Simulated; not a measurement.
**CH3ClF2Ge: ladder of methods at one geometry, by script**

How do the methods compare on CH3ClF2Ge, in result and in cost? Aim: a ladder of methods at one geometry, for CH3ClF2Ge, run from a script. SMILES: [CH3][Ge]([F])([F])[Cl].

Program: an electronic-structure code, driven from Python. The levels of theory stand in the script. These are calculated values, not measurements.

### Step 1. The structure

Bond lengths: C1–Ge2 1.917 Å, Ge2–F3 1.726 Å, Ge2–F4 1.749 Å, Ge2–Cl5 2.162 Å, C1–H6 1.058 Å, C1–H7 1.117 Å, C1–H8 1.154 Å. Angles: C1–Ge2–F3 107.5°, C1–Ge2–F4 112.3°, C1–Ge2–Cl5 111.2°, F3–Ge2–F4 107.6°, F3–Ge2–Cl5 109.9°, F4–Ge2–Cl5 108.3°, Ge2–C1–H6 113.0°, Ge2–C1–H7 109.8°, Ge2–C1–H8 106.1°, H6–C1–H7 112.5°, H6–C1–H8 108.8°, H7–C1–H8 106.2°.

No structure file is read: the coordinates are typed or built in the script.

### Step 2. Script

Contents of ch3clf2ge_methods.py:

```python
from pathlib import Path

import dft as az
from ase import Atoms
import numpy as np


def main() -> None:
    atoms = Atoms(["C", "Ge", "F", "F", "Cl", "H", "H", "H"], positions=[
        (-0.8479, -0.3262, 0.5388),
        (0.7277, 0.1301, -0.4534),
        (2.0635, -0.6541, 0.3073),
        (0.656, -0.4309, -2.1086),
        (1.0441, 2.2684, -0.475),
        (-1.0566, -1.3631, 0.5288),
        (-0.7749, 0.0844, 1.5747),
        (-1.7198, 0.2345, 0.0315),
    ])
    mol = az.Crystal.molecule_from_ase(atoms)

    job = mol.calculation().basis(gaussian="def2-SVP")

    print("functional    E (Ha)        dipole (D)   HOMO (eV)  LUMO (eV)")
    for name in ["blyp", "b3lyp", "hse06", "revpbe", "lda"]:
        rep = job.functional(name).forces().orbitals().run(threads=1, runs_dir="runs").report
        lines = Path(rep["orbitals_path"]).read_text().splitlines()
        field_of = lambda key: [line.split("=")[1].strip() for line in lines if line.startswith(key)]
        orbitals = [(27.211386 * float(e), s, float(n)) for e, s, n in zip(field_of("Ene="), field_of("Spin="), field_of("Occup="))]
        homo = max(e for e, _, n in orbitals if n > 0.5)
        lumo = min(e for e, _, n in orbitals if n < 0.5)
        dipole = 4.803205 * np.linalg.norm(rep["charge_distribution"]["dipole_moment_e_ang"])
        print(f"{name:10s} {rep['free_energy_ev'] / 27.211386246:14.6f} {dipole:9.3f} {homo:11.3f} {lumo:10.3f}")


if __name__ == "__main__":
    main()
```

### Step 3. What the engine is handed

The package turns the script's settings into the engine's input (first run):

```yaml
crystal:
  periodic: [false, false, false]
  atoms:
    - { symbol: C, position_ang: [-0.8479, -0.3262, 0.5388] }
    - { symbol: Ge, position_ang: [0.7277, 0.1301, -0.4534] }
    - { symbol: F, position_ang: [2.0635, -0.6541, 0.3073] }
    - { symbol: F, position_ang: [0.656, -0.4309, -2.1086] }
    - { symbol: Cl, position_ang: [1.0441, 2.2684, -0.475] }
    - { symbol: H, position_ang: [-1.0566, -1.3631, 0.5288] }
    - { symbol: H, position_ang: [-0.7749, 0.0844, 1.5747] }
    - { symbol: H, position_ang: [-1.7198, 0.2345, 0.0315] }
basis:
  gaussian:
    orbitals: def2-SVP
hamiltonian:
  xc: blyp
output:
  orbitals: {}
  forces: true
```

### Step 4. The run

Run with:

```
> python ch3clf2ge_methods.py
```

Standard output:

```text
functional    E (Ha)        dipole (D)   HOMO (eV)  LUMO (eV)
blyp         -2776.339605     2.820      -7.691     -1.562
b3lyp        -2776.391283     2.954      -9.108     -0.938
hse06        -2775.669177     3.004      -9.074     -1.038
revpbe       -2776.006504     2.835      -7.899     -1.572
lda          -2770.039002     2.965      -8.031     -1.934
```

Run time: 21 s. Hardware: 1 thread of Arm Neoverse V1, shared host; peak memory 0.32 GiB.

### Step 5. What changed from run to run

The engine's inputs for some of the other runs:

Run 3, against run 1:

```diff
@@ -16 +16 @@
-  xc: blyp
+  xc: hse06
```

Run 4, against run 1:

```diff
@@ -16 +16 @@
-  xc: blyp
+  xc: revpbe
```

Run 5, against run 1:

```diff
@@ -16 +16 @@
-  xc: blyp
+  xc: lda
```

### Step 6. Run by run

One row for each of the 5 runs:

```tsv
run	functional	energy (eV)	SCF cycles	CPU time (s)
1	blyp	-75548.0493	18	3.6
2	b3lyp	-75549.4556	17	5.2
3	hse06	-75529.8061	17	5.7
4	revpbe	-75538.9852	18	3.4
5	lda	-75376.6012	18	2.1
```

Totals under unlike functionals or potentials can't be compared directly.

The fields below are those of run 1.

### Step 7. The molecule's orbitals and density

The fields below are evaluated on a grid from the run's orbitals.

Frontier orbitals at BLYP/def2-SVP, with the share of their density that lies nearest to each atom:

```tsv
orbital	energy (eV)	lies on
HOMO-1	-7.76	Cl5 91 %
HOMO	-7.69	Cl5 86 %
LUMO	-1.56	Ge2 33 %; Cl5 22 %; F4 16 %
```

ELF in a plane through or near 4 of the atoms.

Values, 10 rows by 14 columns:
```
0.00 0.00 0.00 0.00 0.00 0.00 0.00 0.00 0.00 0.00 0.00 0.00 0.00 0.00
0.00 0.00 0.03 0.15 0.28 0.28 0.07 0.00 0.00 0.00 0.00 0.00 0.00 0.00
0.00 0.07 0.55 0.81 0.69 0.89 0.63 0.08 0.00 0.00 0.00 0.00 0.00 0.00
0.00 0.18 0.76 0.82 0.68 0.61 0.44 0.03 0.05 0.07 0.05 0.01 0.00 0.00
0.00 0.02 0.42 0.60 0.69 0.35 0.25 0.48 0.55 0.69 0.36 0.04 0.00 0.00
0.00 0.00 0.01 0.06 0.15 0.65 0.59 0.71 0.34 0.63 0.73 0.09 0.01 0.00
0.00 0.00 0.01 0.02 0.10 0.17 0.18 0.27 0.77 1.00 0.99 0.57 0.01 0.00
0.00 0.00 0.00 0.00 0.01 0.01 0.02 0.01 0.15 0.78 0.75 0.07 0.00 0.00
0.00 0.00 0.00 0.00 0.00 0.00 0.00 0.00 0.00 0.00 0.00 0.00 0.00 0.00
0.00 0.00 0.00 0.00 0.00 0.00 0.00 0.00 0.00 0.00 0.00 0.00 0.00 0.00
```
The map spans 8.8 Å across and 8.8 Å up, centred on the molecule. Atoms in the plane (x, y in Å): C1 (1.1, 0.0), Ge2 (-0.8, -0.1), Cl5 (-1.8, 1.8), H6 (1.6, -0.9).

On the surface of density 0.002 e/bohr³ the electrostatic potential runs from -0.92 V near F4 to 1.58 V near H6.

### Step 8. What came out

```
                                       quantity    value
                                  runs compared        5
HOMO-LUMO gap of the mean field (BLYP/def2-SVP)  6.13 eV
```

All 5 runs converged (17 to 18 cycles). Caveats:
- The geometry is a force-field or estimated start, not a minimum of this method, and the basis set is short of its limit. A lower total doesn't mark the better method: functionals have no common bound, and MP2 and coupled cluster aren't variational.
- b3lyp holds the VWN-RPA fit, as in Gaussian; the form of ORCA and Turbomole is b3lyp5.
- Levels such as HOMO and LUMO are orbital energies: with these approximate functionals they aren't the ionisation energy and electron affinity, and their gap isn't the fundamental gap.
- hse06 follows the composition of plane-wave codes, whose totals differ by tens of mHa, up to about 0.1 Ha, from the form usual in Gaussian-basis programs (wpbeh).
